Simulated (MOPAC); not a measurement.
# InH2SOF (SMILES [OH][In]([F])[SH]) at PM3

What is the adiabatic ionisation energy of InH2SOF at PM3? 

The results are computed with MOPAC 23.2.5.

9 further runs of the same task are left out: 2 that didn't finish, 7 set aside as unsound or not needed.

### 1 The system as given

InH2SOF has 6 atoms, charge 0, and is taken as a singlet. As SMILES, `[OH][In]([F])[SH]`. All atoms were displaced at random from a relaxed shape. The run starts from this shape.

Bond lengths: O1–In2 1.961 Å, In2–F3 1.950 Å, In2–S4 2.349 Å, O1–H5 0.948 Å, S4–H6 1.325 Å. Angles: O1–In2–F3 111.6°, O1–In2–S4 130.8°, F3–In2–S4 117.6°, In2–O1–H5 114.7°, In2–S4–H6 93.5°.

### 2 A structure relaxation at PM3

Contents of fh2inos.mop:

```
PM3 DISP PRECISE CYCLES=300 GRADIENTS GNORM=0.01 EF THREADS=1 AUX(PRECISION=6)
optimise of FH2InOS

O      1.350529    -0.158104    -1.213559
In     0.301960    -0.364120     0.431054
F      1.248976    -1.436061     1.755804
S     -1.821916     0.454892     1.009375
H      0.933205     0.363274    -1.886741
H     -1.991142     1.067916    -0.153016
```

Run with:

```
mopac fh2inos.mop
```

fh2inos.out (excerpt; [...] marks lines left out):

```text
MOPAC v23.2.5
PM3 CALCULATION RESULTS
[...]
 *  GNORM      - EXIT WHEN GRADIENT NORM DROPS BELOW 0.010
[...]
           Empirical Formula: H2 O In F S  =     6 atoms
      MOLECULAR POINT GROUP   :   Cs
[...]
 CYCLE:     1 TIME:   0.000 TIME LEFT:  2.00D  GRAD.:    57.791 HEAT: -84.73198
[...]
 CYCLE:    33 TIME:   0.000 TIME LEFT:  2.00D  GRAD.:     0.006 HEAT: -86.58691
[...]
     SCF FIELD WAS ACHIEVED
[...]
                              SUM =        -86.58691 KCAL/MOL = FINAL HEAT OF FORMATION
          TOTAL ENERGY            =      -1005.50465 EV
          ELECTRONIC ENERGY       =      -2015.94761 EV
          CORE-CORE REPULSION     =       1010.44296 EV
          COSMO AREA              =        120.71 SQUARE ANGSTROMS
          COSMO VOLUME            =        104.87 CUBIC ANGSTROMS
          GRADIENT NORM           =          0.00569          =       0.00232 PER ATOM
          IONIZATION POTENTIAL    =         10.811997 EV
          HOMO LUMO ENERGIES (EV) =        -10.812 -2.856
          NO. OF FILLED LEVELS    =         12
          MOLECULAR WEIGHT        =        183.8936         POINT GROUP:  Cs
[...]
                             CARTESIAN COORDINATES
   1    O        1.431980485    -0.211768145    -1.185669153
   2   In        0.252560298    -0.342577930     0.441587538
   3    F        1.292745891    -1.420964010     1.668903088
   4    S       -1.833082835     0.450868595     1.033262775
   5    H        1.133174072     0.275849479    -1.934208925
   6    H       -2.115423390     1.096371103    -0.086531452
           Empirical Formula: H2 O In F S  =     6 atoms
      MOLECULAR POINT GROUP   :   Cs
[...]
              NET ATOMIC CHARGES AND DIPOLE CONTRIBUTIONS
  ATOM NO.   TYPE          CHARGE      No. of ELECS.   s-Pop       p-Pop
    1          O          -0.360165        6.3602     1.76460     4.59556
    2         In           0.227668        2.7723     1.02423     1.74810
    3          F          -0.240131        7.2401     1.51508     5.72505
    4          S           0.123150        5.8769     1.88298     3.99387
    5          H           0.200511        0.7995     0.79949
    6          H           0.048966        0.9510     0.95103
 DIPOLE           X         Y         Z       TOTAL
 POINT-CHG.    -4.183     2.421    -0.663     4.878
 HYBRID         0.980     0.359    -1.909     2.175
 SUM           -3.203     2.780    -2.572     4.960
[...]
 * JOB ENDED NORMALLY *
[...]
```

Wall time 0.1 s (1 thread of Arm Neoverse V2, shared host).

Step by step:

| step | energy from the first frame kept (eV) | largest force (eV/Å) |
| --- | --- | --- |
| 0 | 0.0000 | 1.9476 |
| 2 | -0.0513 | 0.3829 |
| 4 | -0.0598 | 0.1426 |
| 6 | -0.0661 | 0.1314 |
| 8 | -0.0715 | 0.0905 |
| 10 | -0.0737 | 0.0616 |
| 12 | -0.0759 | 0.0817 |
| 14 | -0.0784 | 0.0618 |
| 16 | -0.0791 | 0.0775 |
| 18 | -0.0800 | 0.0614 |
| 20 | -0.0802 | 0.0107 |
| 22 | -0.0803 | 0.0117 |
| 24 | -0.0804 | 0.0105 |
| 26 | -0.0804 | 0.0083 |
| 28 | -0.0804 | 0.0057 |
| 30 | -0.0804 | 0.0005 |
| 32 | -0.0804 | 0.0002 |

After the run. Bond lengths: O1–In2 2.014 Å, In2–F3 1.937 Å, In2–S4 2.309 Å, O1–H5 0.942 Å, S4–H6 1.323 Å. Angles: O1–In2–F3 103.5°, O1–In2–S4 135.5°, F3–In2–S4 120.9°, In2–O1–H5 119.3°, In2–S4–H6 98.3°.

### 3 The doublet cation: a geometry optimisation at PM3

Contents of mol.mop:

```
PM3 CYCLES=300 CHARGE=1 DISP DOUBLET GNORM=0.05 UHF THREADS=1 AUX(PRECISION=6)
FH2InOS, PM3

O      1.431980 1    -0.211768 1    -1.185669 1
In     0.252560 1    -0.342578 1     0.441588 1
F      1.292746 1    -1.420964 1     1.668903 1
S     -1.833083 1     0.450869 1     1.033263 1
H      1.133174 1     0.275849 1    -1.934209 1
H     -2.115423 1     1.096371 1    -0.086531 1
```

Run with:

```
mopac mol.mop
```

mol.out:

```text
MOPAC v23.2.5
PM3 CALCULATION RESULTS

 *  PM3        - The PM3 Hamiltonian to be used
 *  DOUBLET    - SPIN STATE DEFINED AS A DOUBLET
 *  UHF        - UNRESTRICTED HARTREE-FOCK CALCULATION
 *
 *
 *
 *                 CHARGE ON SYSTEM = +1
 *
 *
 *
 *  THREADS=1  - MULTI-THREADING NOT USED
 *  CYCLES=    - DO A MAXIMUM OF 300 STEPS
 *  GNORM      - EXIT WHEN GRADIENT NORM DROPS BELOW 0.050
 *  AUX        - OUTPUT AUXILIARY INFORMATION
 *  DISP       - PRINT DISPERSION AND HYDROGEN BOND ENERGIES
PM3 CYCLES=300 CHARGE=1 DISP DOUBLET GNORM=0.05 UHF THREADS=1 AUX(PRECISION=6)
 FH2InOS, PM3

   ATOM   CHEMICAL          X               Y               Z
  NUMBER   SYMBOL      (ANGSTROMS)     (ANGSTROMS)     (ANGSTROMS)

     1       O          1.43198000  *  -0.21176800  *  -1.18566900  *
     2      In          0.25256000  *  -0.34257800  *   0.44158800  *
     3       F          1.29274600  *  -1.42096400  *   1.66890300  *
     4       S         -1.83308300  *   0.45086900  *   1.03326300  *
     5       H          1.13317400  *   0.27584900  *  -1.93420900  *
     6       H         -2.11542300  *   1.09637100  *  -0.08653100  *

          CARTESIAN COORDINATES

    NO.       ATOM           X           Y           Z

     1         O          1.4320     -0.2118     -1.1857
     2        In          0.2526     -0.3426      0.4416
     3         F          1.2927     -1.4210      1.6689
     4         S         -1.8331      0.4509      1.0333
     5         H          1.1332      0.2758     -1.9342
     6         H         -2.1154      1.0964     -0.0865

           Empirical Formula: H2 O In F S  =     6 atoms

      MOLECULAR POINT GROUP   :   Cs

 DOUBLET STATE CALCULATION

          UHF CALCULATION, NO. OF ALPHA ELECTRONS =   12
                           NO. OF BETA  ELECTRONS =   11

          Geometry optimization using EF

          DIAGONAL MATRIX USED AS START HESSIAN

 CYCLE:     1 TIME:   0.008 TIME LEFT:  2.00D  GRAD.:    81.740 HEAT:  149.5219
 CYCLE:     2 TIME:   0.000 TIME LEFT:  2.00D  GRAD.:    57.617 HEAT:  146.4794
 CYCLE:     3 TIME:   0.008 TIME LEFT:  2.00D  GRAD.:    67.411 HEAT:  144.7832
 CYCLE:     4 TIME:   0.000 TIME LEFT:  2.00D  GRAD.:    37.651 HEAT:  141.8044
 CYCLE:     5 TIME:   0.000 TIME LEFT:  2.00D  GRAD.:    70.299 HEAT:  141.3724
 CYCLE:     6 TIME:   0.000 TIME LEFT:  2.00D  GRAD.:    17.143 HEAT:  139.8413
 CYCLE:     7 TIME:   0.008 TIME LEFT:  2.00D  GRAD.:     7.854 HEAT:  139.7103
 CYCLE:     8 TIME:   0.000 TIME LEFT:  2.00D  GRAD.:     5.538 HEAT:  139.6449
 CYCLE:     9 TIME:   0.000 TIME LEFT:  2.00D  GRAD.:     4.985 HEAT:  139.5903
 CYCLE:    10 TIME:   0.000 TIME LEFT:  2.00D  GRAD.:     4.844 HEAT:  139.4959
 CYCLE:    11 TIME:   0.008 TIME LEFT:  2.00D  GRAD.:     3.569 HEAT:  139.4577
 CYCLE:    12 TIME:   0.000 TIME LEFT:  2.00D  GRAD.:     3.142 HEAT:  139.4272
 CYCLE:    13 TIME:   0.000 TIME LEFT:  2.00D  GRAD.:     2.255 HEAT:  139.4174
 CYCLE:    14 TIME:   0.008 TIME LEFT:  2.00D  GRAD.:     1.551 HEAT:  139.4065
 CYCLE:    15 TIME:   0.000 TIME LEFT:  2.00D  GRAD.:     0.869 HEAT:  139.4039
 CYCLE:    16 TIME:   0.000 TIME LEFT:  2.00D  GRAD.:     1.000 HEAT:  139.4016
 CYCLE:    17 TIME:   0.000 TIME LEFT:  2.00D  GRAD.:     1.082 HEAT:  139.3989
 CYCLE:    18 TIME:   0.008 TIME LEFT:  2.00D  GRAD.:     0.765 HEAT:  139.3955
 CYCLE:    19 TIME:   0.000 TIME LEFT:  2.00D  GRAD.:     0.460 HEAT:  139.3925
 CYCLE:    20 TIME:   0.000 TIME LEFT:  2.00D  GRAD.:     0.169 HEAT:  139.3921
 CYCLE:    21 TIME:   0.008 TIME LEFT:  2.00D  GRAD.:     0.139 HEAT:  139.3920
 CYCLE:    22 TIME:   0.000 TIME LEFT:  2.00D  GRAD.:     0.112 HEAT:  139.3920
 CYCLE:    23 TIME:   0.000 TIME LEFT:  2.00D  GRAD.:     0.100 HEAT:  139.3919
 CYCLE:    24 TIME:   0.000 TIME LEFT:  2.00D  GRAD.:     0.118 HEAT:  139.3918
 CYCLE:    25 TIME:   0.000 TIME LEFT:  2.00D  GRAD.:     0.084 HEAT:  139.3918
 CYCLE:    26 TIME:   0.008 TIME LEFT:  2.00D  GRAD.:     0.112 HEAT:  139.3917
 CYCLE:    27 TIME:   0.000 TIME LEFT:  2.00D  GRAD.:     0.085 HEAT:  139.3916
 CYCLE:    28 TIME:   0.000 TIME LEFT:  2.00D  GRAD.:     0.128 HEAT:  139.3915
 CYCLE:    29 TIME:   0.000 TIME LEFT:  2.00D  GRAD.:     0.458 HEAT:  139.3915
 CYCLE:    30 TIME:   0.008 TIME LEFT:  2.00D  GRAD.:     0.375 HEAT:  139.3908
 CYCLE:    31 TIME:   0.000 TIME LEFT:  2.00D  GRAD.:     0.287 HEAT:  139.3898
 CYCLE:    32 TIME:   0.000 TIME LEFT:  2.00D  GRAD.:     3.169 HEAT:  139.3784
 CYCLE:    33 TIME:   0.008 TIME LEFT:  2.00D  GRAD.:     4.131 HEAT:  139.3705
 CYCLE:    34 TIME:   0.000 TIME LEFT:  2.00D  GRAD.:     6.973 HEAT:  139.2615
 CYCLE:    35 TIME:   0.000 TIME LEFT:  2.00D  GRAD.:     6.133 HEAT:  139.1846
 CYCLE:    36 TIME:   0.008 TIME LEFT:  2.00D  GRAD.:     4.373 HEAT:  139.1581
 CYCLE:    37 TIME:   0.000 TIME LEFT:  2.00D  GRAD.:     3.016 HEAT:  139.1308
 CYCLE:    38 TIME:   0.000 TIME LEFT:  2.00D  GRAD.:     1.948 HEAT:  139.1009
 CYCLE:    39 TIME:   0.008 TIME LEFT:  2.00D  GRAD.:     2.418 HEAT:  139.0539
 CYCLE:    40 TIME:   0.000 TIME LEFT:  2.00D  GRAD.:     3.886 HEAT:  138.9631
 CYCLE:    41 TIME:   0.000 TIME LEFT:  2.00D  GRAD.:     7.463 HEAT:  138.8573
 CYCLE:    42 TIME:   0.008 TIME LEFT:  2.00D  GRAD.:    12.072 HEAT:  138.7450
 CYCLE:    43 TIME:   0.000 TIME LEFT:  2.00D  GRAD.:     9.706 HEAT:  138.6483
 CYCLE:    44 TIME:   0.000 TIME LEFT:  2.00D  GRAD.:     2.675 HEAT:  138.5363
 CYCLE:    45 TIME:   0.000 TIME LEFT:  2.00D  GRAD.:     2.875 HEAT:  138.4814
 CYCLE:    46 TIME:   0.008 TIME LEFT:  2.00D  GRAD.:    10.144 HEAT:  138.4716
 CYCLE:    47 TIME:   0.000 TIME LEFT:  2.00D  GRAD.:     4.153 HEAT:  138.4125
 CYCLE:    48 TIME:   0.000 TIME LEFT:  2.00D  GRAD.:     4.594 HEAT:  138.3422
 CYCLE:    49 TIME:   0.008 TIME LEFT:  2.00D  GRAD.:     8.412 HEAT:  138.3121
 CYCLE:    50 TIME:   0.000 TIME LEFT:  2.00D  GRAD.:     4.625 HEAT:  138.2297
 CYCLE:    51 TIME:   0.000 TIME LEFT:  2.00D  GRAD.:     4.045 HEAT:  138.1596
 CYCLE:    52 TIME:   0.008 TIME LEFT:  2.00D  GRAD.:     3.093 HEAT:  138.1561
 CYCLE:    53 TIME:   0.000 TIME LEFT:  2.00D  GRAD.:     3.872 HEAT:  138.1555
 CYCLE:    54 TIME:   0.008 TIME LEFT:  2.00D  GRAD.:    13.056 HEAT:  138.1294
 CYCLE:    55 TIME:   0.000 TIME LEFT:  2.00D  GRAD.:     6.439 HEAT:  138.0942
 CYCLE:    56 TIME:   0.000 TIME LEFT:  2.00D  GRAD.:    10.068 HEAT:  138.0873
 CYCLE:    57 TIME:   0.000 TIME LEFT:  2.00D  GRAD.:     2.243 HEAT:  138.0646
 CYCLE:    58 TIME:   0.008 TIME LEFT:  2.00D  GRAD.:     4.785 HEAT:  138.0555
 CYCLE:    59 TIME:   0.000 TIME LEFT:  2.00D  GRAD.:     2.540 HEAT:  138.0425
 CYCLE:    60 TIME:   0.000 TIME LEFT:  2.00D  GRAD.:     2.463 HEAT:  138.0341
 CYCLE:    61 TIME:   0.008 TIME LEFT:  2.00D  GRAD.:     1.197 HEAT:  138.0234
 CYCLE:    62 TIME:   0.000 TIME LEFT:  2.00D  GRAD.:     4.259 HEAT:  138.0190
 CYCLE:    63 TIME:   0.000 TIME LEFT:  2.00D  GRAD.:     2.288 HEAT:  138.0080
 CYCLE:    64 TIME:   0.008 TIME LEFT:  2.00D  GRAD.:     2.024 HEAT:  137.9965
 CYCLE:    65 TIME:   0.000 TIME LEFT:  2.00D  GRAD.:     2.548 HEAT:  137.9745
 CYCLE:    66 TIME:   0.000 TIME LEFT:  2.00D  GRAD.:     1.324 HEAT:  137.9631
 CYCLE:    67 TIME:   0.000 TIME LEFT:  2.00D  GRAD.:     1.341 HEAT:  137.9596
 CYCLE:    68 TIME:   0.008 TIME LEFT:  2.00D  GRAD.:     2.552 HEAT:  137.9509
 CYCLE:    69 TIME:   0.000 TIME LEFT:  2.00D  GRAD.:     1.533 HEAT:  137.9445
 CYCLE:    70 TIME:   0.000 TIME LEFT:  2.00D  GRAD.:     1.585 HEAT:  137.9337
 CYCLE:    71 TIME:   0.000 TIME LEFT:  2.00D  GRAD.:     0.904 HEAT:  137.9255
 CYCLE:    72 TIME:   0.008 TIME LEFT:  2.00D  GRAD.:     2.201 HEAT:  137.9235
 CYCLE:    73 TIME:   0.000 TIME LEFT:  2.00D  GRAD.:     0.379 HEAT:  137.9193
 CYCLE:    74 TIME:   0.000 TIME LEFT:  2.00D  GRAD.:     0.401 HEAT:  137.9184
 CYCLE:    75 TIME:   0.008 TIME LEFT:  2.00D  GRAD.:     0.445 HEAT:  137.9182
 CYCLE:    76 TIME:   0.000 TIME LEFT:  2.00D  GRAD.:     0.523 HEAT:  137.9178
 CYCLE:    77 TIME:   0.000 TIME LEFT:  2.00D  GRAD.:     0.625 HEAT:  137.9170
 CYCLE:    78 TIME:   0.000 TIME LEFT:  2.00D  GRAD.:     0.319 HEAT:  137.9167
 CYCLE:    79 TIME:   0.008 TIME LEFT:  2.00D  GRAD.:     0.070 HEAT:  137.9165
 CYCLE:    80 TIME:   0.000 TIME LEFT:  2.00D  GRAD.:     0.094 HEAT:  137.9164
 CYCLE:    81 TIME:   0.000 TIME LEFT:  2.00D  GRAD.:     0.303 HEAT:  137.9167
 CYCLE:    82 TIME:   0.000 TIME LEFT:  2.00D  GRAD.:     0.066 HEAT:  137.9163
 CYCLE:    83 TIME:   0.000 TIME LEFT:  2.00D  GRAD.:     0.036 HEAT:  137.9163

     GRADIENT =  0.03560 IS LESS THAN CUTOFF =  0.05000

 -------------------------------------------------------------------------------
 PM3 CYCLES=300 CHARGE=1 DISP DOUBLET GNORM=0.05 UHF THREADS=1 AUX(PRECISION=6)
 FH2InOS, PM3

     GEOMETRY OPTIMISED USING EIGENVECTOR FOLLOWING (EF).
     SCF FIELD WAS ACHIEVED

                              PM3 CALCULATION

          FINAL HEAT OF FORMATION =        137.91632 KCAL/MOL =     577.04188 KJ/MOL

          TOTAL ENERGY            =     -22962.98476 KCAL/MOL = ELECTRONIC ENERGY + CORE-CORE REPULSION
          ENERGY OF ATOMS         =      23100.90108 KCAL/MOL
                              SUM =        137.91632 KCAL/MOL
          DISPERSION ENERGY       =          0.00000 KCAL/MOL
                              SUM =        137.91632 KCAL/MOL = FINAL HEAT OF FORMATION

          TOTAL ENERGY            =       -995.76926 EV
          ELECTRONIC ENERGY       =      -1972.34724 EV
          CORE-CORE REPULSION     =        976.57798 EV
          COSMO AREA              =        124.72 SQUARE ANGSTROMS
          COSMO VOLUME            =        108.05 CUBIC ANGSTROMS

          GRADIENT NORM           =          0.03560          =       0.01453 PER ATOM
          IONIZATION POTENTIAL    =         16.045747 EV
          ALPHA SOMO LUMO (EV)    =        -16.855 -8.301
          BETA  SOMO LUMO (EV)    =        -16.046 -8.694
          NO. OF ALPHA ELECTRONS  =         12
          NO. OF BETA  ELECTRONS  =         11
          MOLECULAR WEIGHT        =        183.8936         POINT GROUP:  C1

          MOLECULAR DIMENSIONS (Angstroms)

            Atom       Atom       Distance
            H     6    H     5     4.87395
            F     3    S     4     3.44824
            F     3    H     5     1.09637

          SCF CALCULATIONS        =         99

          WALL-CLOCK TIME         =      0.195 SECONDS
          COMPUTATION TIME        =      0.120 SECONDS

   ATOM   CHEMICAL          X               Y               Z
  NUMBER   SYMBOL      (ANGSTROMS)     (ANGSTROMS)     (ANGSTROMS)

     1       O          1.46617438  *  -0.27550448  *  -1.32143697  *
     2      In          0.39173534  *  -0.39097346  *   0.34677223  *
     3       F          1.19139556  *  -1.23813664  *   1.87145377  *
     4       S         -2.10761316  *   0.41702799  *   0.88766712  *
     5       H          1.12126611  *   0.09593770  *  -2.11839613  *
     6       H         -1.73686614  *   1.44386065  *   1.59234051  *

                             CARTESIAN COORDINATES

   1    O        1.466174377    -0.275504480    -1.321436974
   2   In        0.391735336    -0.390973463     0.346772231
   3    F        1.191395565    -1.238136641     1.871453774
   4    S       -2.107613160     0.417027986     0.887667120
   5    H        1.121266109     0.095937701    -2.118396131
   6    H       -1.736866144     1.443860653     1.592340514

           Empirical Formula: H2 O In F S  =     6 atoms

      MOLECULAR POINT GROUP   :   C1

          ALPHA EIGENVALUES
 -40.32022 -33.36290 -24.69725 -21.50914 -21.32202 -20.35428 -20.02400 -19.91684
 -19.08155 -18.54834 -17.15107 -16.85531  -8.30071  -7.07420  -5.77750  -5.18229
  -4.03562   0.28533

           BETA EIGENVALUES
 -40.33272 -29.57598 -24.76187 -21.53705 -21.06967 -20.11629 -19.96604 -19.35788
 -18.12460 -17.24401 -16.04575  -8.69411  -7.91199  -7.18000  -5.23167  -5.01492
  -4.22481   0.26399

              NET ATOMIC CHARGES AND DIPOLE CONTRIBUTIONS

  ATOM NO.   TYPE          CHARGE      No. of ELECS.   s-Pop       p-Pop
    1          O          -0.242743        6.2427     1.75718     4.48556
    2         In           0.500732        2.4993     1.05218     1.44709
    3          F          -0.196457        7.1965     1.51090     5.68556
    4          S           0.655564        5.3444     1.88316     3.46128
    5          H           0.241651        0.7583     0.75835
    6          H           0.041253        0.9587     0.95875
 DIPOLE           X         Y         Z       TOTAL
 POINT-CHG.    -8.168     3.772    -0.885     9.041
 HYBRID         1.151     0.913     0.255     1.491
 SUM           -7.017     4.685    -0.630     8.461

          ATOMIC ORBITAL ELECTRON POPULATIONS

     Atom    s        px        py        pz
    1  O   1.75718   1.47911   1.75159   1.25486
    2 In   1.05218   0.52505   0.34875   0.57328
    3  F   1.51090   1.91921   1.90262   1.86372
    4  S   1.88316   1.36382   1.06768   1.02978
    5  H   0.75835
    6  H   0.95875

                    (SZ)    =    0.500000
                    (S**2)  =    0.918441

          ATOMIC ORBITAL SPIN POPULATIONS

    Atom   Total    s     px     py     pz
         Atomic
    1  O -0.1724  0.009 -0.136 -0.008 -0.037
    2 In -0.1475 -0.021 -0.126 -0.020  0.019
    3  F -0.0127  0.005 -0.018 -0.004  0.005
    4  S  1.4345  0.023  0.295  0.400  0.716
    5  H  0.0060  0.006
    6  H -0.1078 -0.108

 *                    *
 * JOB ENDED NORMALLY *
 *                    *

 TOTAL JOB TIME:             0.20 SECONDS

 == MOPAC DONE ==
```

Wall time 0.22 s (1 thread of Arm Neoverse V2, shared host).

Steps, from the record of the run:

| step | energy from the first frame kept (eV) | largest force (eV/Å) |
| --- | --- | --- |
| 0 | 0.0000 | 2.8678 |
| 4 | -0.3534 | 2.0263 |
| 8 | -0.4307 | 0.1336 |
| 12 | -0.4382 | 0.0595 |
| 16 | -0.4390 | 0.0266 |
| 20 | -0.4393 | 0.0032 |
| 24 | -0.4393 | 0.0018 |
| 28 | -0.4393 | 0.0121 |
| 32 | -0.4402 | 0.1158 |
| 36 | -0.4506 | 0.0691 |
| 40 | -0.4625 | 0.2054 |
| 44 | -0.4788 | 0.0630 |
| 48 | -0.4861 | 0.1871 |
| 52 | -0.4929 | 0.1088 |
| 56 | -0.4968 | 0.0539 |
| 60 | -0.4986 | 0.0318 |
| 64 | -0.5007 | 0.0779 |
| 68 | -0.5020 | 0.0374 |
| 72 | -0.5031 | 0.0089 |
| 76 | -0.5032 | 0.0135 |
| 80 | -0.5032 | 0.0072 |
| 82 | -0.5033 | 0.0008 |

After the run. Bond lengths: O1–In2 1.988 Å, In2–F3 1.919 Å, In2–S4 2.682 Å, O1–H5 0.944 Å, S4–H6 1.299 Å. Angles: O1–In2–F3 117.9°, O1–In2–S4 131.0°, F3–In2–S4 111.2°, In2–O1–H5 122.3°, In2–S4–H6 94.7°.

### 4 Summary of results

At PM3:

| quantity | value |
| --- | --- |
| run 1, PM3: total energy at the end | -36.95161 Eh |
| run 1, PM3: dipole moment | 4.96 D |
| run 1, PM3: HOMO energy | -10.81 eV |
| run 1, PM3: LUMO energy | -2.86 eV |
| run 1, PM3: HOMO–LUMO gap | 7.96 eV |
| run 1, PM3: heat of formation | -86.6 kcal/mol |
| doublet cation: total energy at the end | -36.59385 Eh |
| doublet cation: HOMO energy (over α and β) | -16.05 eV |
| doublet cation: LUMO energy (over α and β) | -8.69 eV |
| doublet cation: heat of formation | 137.9 kcal/mol |
| doublet cation: ⟨S²⟩ | 0.918 |
| adiabatic ionisation energy (to the doublet cation, no zero-point term) | 9.735 eV |

The adiabatic ionisation energy (to the doublet cation, no zero-point term) is 9.74 eV (939 kJ/mol). The optimisation (run 1, PM3) took 32 steps and changed the energy by -0.080 eV. ⟨S²⟩ (doublet cation) is 0.92 where a pure doublet has 0.75: the reference is spin-contaminated. The optimisation (doublet cation) took 82 steps and changed the energy by -0.503 eV.
